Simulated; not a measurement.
**UMP2/cc-pVDZ run of GeCNClF (SMILES N#[C][Ge]([F])[Cl])**

Aim: the vertical doublet–quartet gap of GeCNClF at UMP2/cc-pVDZ, from 2 runs. 

The calculation is run with an electronic-structure code.

130 further runs of the same task are left out: 130 set aside as unsound or not needed.

**1. The molecule**

GeCNClF: 5 atoms, total charge 0, spin state doublet. As SMILES, `N#[C][Ge]([F])[Cl]`. Geometry: relaxed at PBE0-D4/def2-TZVP.

Bond lengths: N1–C2 1.153 Å, C2–Ge3 1.929 Å, Ge3–F4 1.725 Å, Ge3–Cl5 2.128 Å. Angles: N1–C2–Ge3 173.2°, C2–Ge3–F4 104.9°, C2–Ge3–Cl5 108.6°, F4–Ge3–Cl5 108.1°.

**2. A single-point energy at UMP2/cc-pVDZ**

Contents of run.yaml:

```yaml
crystal:
  periodic: [false, false, false]
  atoms:
    - {symbol: "N", position_ang: [1.169800, -1.332900, 1.557000]}
    - {symbol: C, position_ang: [0.647700, -0.755000, 0.707300]}
    - {symbol: Ge, position_ang: [-0.063200, 0.127200, -0.853400]}
    - {symbol: F, position_ang: [-1.722100, -0.343000, -0.913400]}
    - {symbol: Cl, position_ang: [0.017500, 2.230100, -0.539000]}
basis:
  gaussian:
    orbitals: cc-pVDZ
accuracy: high
correlation:
  method: mp2
  frozen_orbitals: {C: 1, Cl: 5, F: 1, Ge: 9, "N": 1}
magnetization:
  spin_polarized: true
  initial_magnetization: 1
```

Launch:

```sh
$ dft run run.yaml --threads 1 --pin off --max-ram 3480MiB --events-out events.jsonl --progress --plain --runs-dir runs
```

The program printed:

```text
Warning: RAYON_NUM_THREADS=1 ignored (pool sized by the plan → 1); use --threads N
Functional definition: HF
  name "HF"
  exchange = exact_x
  correlation = 0
1863 factors; integrals over basis functions are off by at most 4.4e-9 eV
mean field evaluation 1: about -74191.5251 eV, gradient 2.8e1 eV
mean field evaluation 2: about -74191.6693 eV, gradient 2.8e1 eV
mean field evaluation 4: about -74195.6868 eV, gradient 3.2e0 eV
mean field evaluation 8: about -74195.8235 eV, gradient 4.9e-1 eV
mean field evaluation 16: about -74195.8290 eV, gradient 1.9e-8 eV
mean field evaluation 32: about -74195.8161 eV, gradient 2.4e-1 eV
mean field -74195.82901687 eV, -2726.6464246309 hartree, gradient 6.0e-8 eV, S^2 0.758354; 2 other end points of the search recorded, 0 dependent functions left out
17 core orbitals not correlated: weight in the atoms' cores, before any rotation towards them, 1.000 or more for the frozen orbitals, at most 0.000 for the correlated occupied ones
reference -74195.82901687 eV, -2726.6464246309 hartree; 19, 18 occupied and 51, 52 virtual orbitals, 1863 factors
second order -18.56993443 eV of doubles, -0.00000000 eV of singles
Total energy: -74214.39895130 eV, -2727.3288571340 hartree
```

Wall time 6.6 s (1 thread of Intel Xeon 6975P-C (Granite Rapids), shared host); peak memory 0.44 GiB.

**3. The quartet**

Contents of in.yaml:

```yaml
crystal:
  periodic: [false, false, false]
  atoms:
    - {symbol: N, position_ang: [1.169800, -1.332900, 1.557000]}
    - {symbol: C, position_ang: [0.647700, -0.755000, 0.707300]}
    - {symbol: Ge, position_ang: [-0.063200, 0.127200, -0.853400]}
    - {symbol: F, position_ang: [-1.722100, -0.343000, -0.913400]}
    - {symbol: Cl, position_ang: [0.017500, 2.230100, -0.539000]}
basis:
  gaussian:
    orbitals: cc-pVDZ
magnetization:
  spin_polarized: true
  initial_magnetization: 3
correlation:
  method: mp2
  frozen_orbitals: {C: 1, Cl: 5, F: 1, Ge: 9, "N": 1}
accuracy: high
```

Launch:

```sh
$ dft run in.yaml --threads 1 --pin off --max-ram 3480MiB --events-out events.jsonl --progress --plain --runs-dir runs
```

The program printed, shortened:

```text
Warning: RAYON_NUM_THREADS=1 ignored (pool sized by the plan → 1); use --threads N
[... 2 set-up lines as earlier in the session ...]
[...]
1863 factors; integrals over basis functions are off by at most 4.4e-9 eV
[...]
mean field -74190.86910112 eV, -2726.4641510889 hartree, gradient 4.7e-8 eV, S^2 3.772595; 7 other end points of the search recorded, 0 dependent functions left out
17 core orbitals not correlated: weight in the atoms' cores, before any rotation towards them, 1.000 or more for the frozen orbitals, at most 0.000 for the correlated occupied ones
reference -74190.86910112 eV, -2726.4641510889 hartree; 20, 17 occupied and 50, 53 virtual orbitals, 1863 factors
second order -16.66276090 eV of doubles, -0.00000000 eV of singles
Total energy: -74207.53186202 eV, -2727.0764962576 hartree
```

Wall time 18 s (1 thread of Intel Xeon 6975P-C (Granite Rapids), shared host); peak memory 0.62 GiB.

**4. Summary of results**

Level: UMP2/cc-pVDZ, 17 core orbitals frozen.

```
                                             quantity           value
                                doublet: total energy  -2727.32886 Eh
doublet: correlation energy (17 core orbitals frozen)      -682.4 mEh
           doublet: ⟨S²⟩ of the reference determinant           0.758
                                quartet: total energy  -2727.07650 Eh
quartet: correlation energy (17 core orbitals frozen)      -612.3 mEh
           quartet: ⟨S²⟩ of the reference determinant           3.773
     vertical energy of the quartet above the doublet        6.867 eV
```

At this shape the quartet lies 6.87 eV (663 kJ/mol) above the doublet.
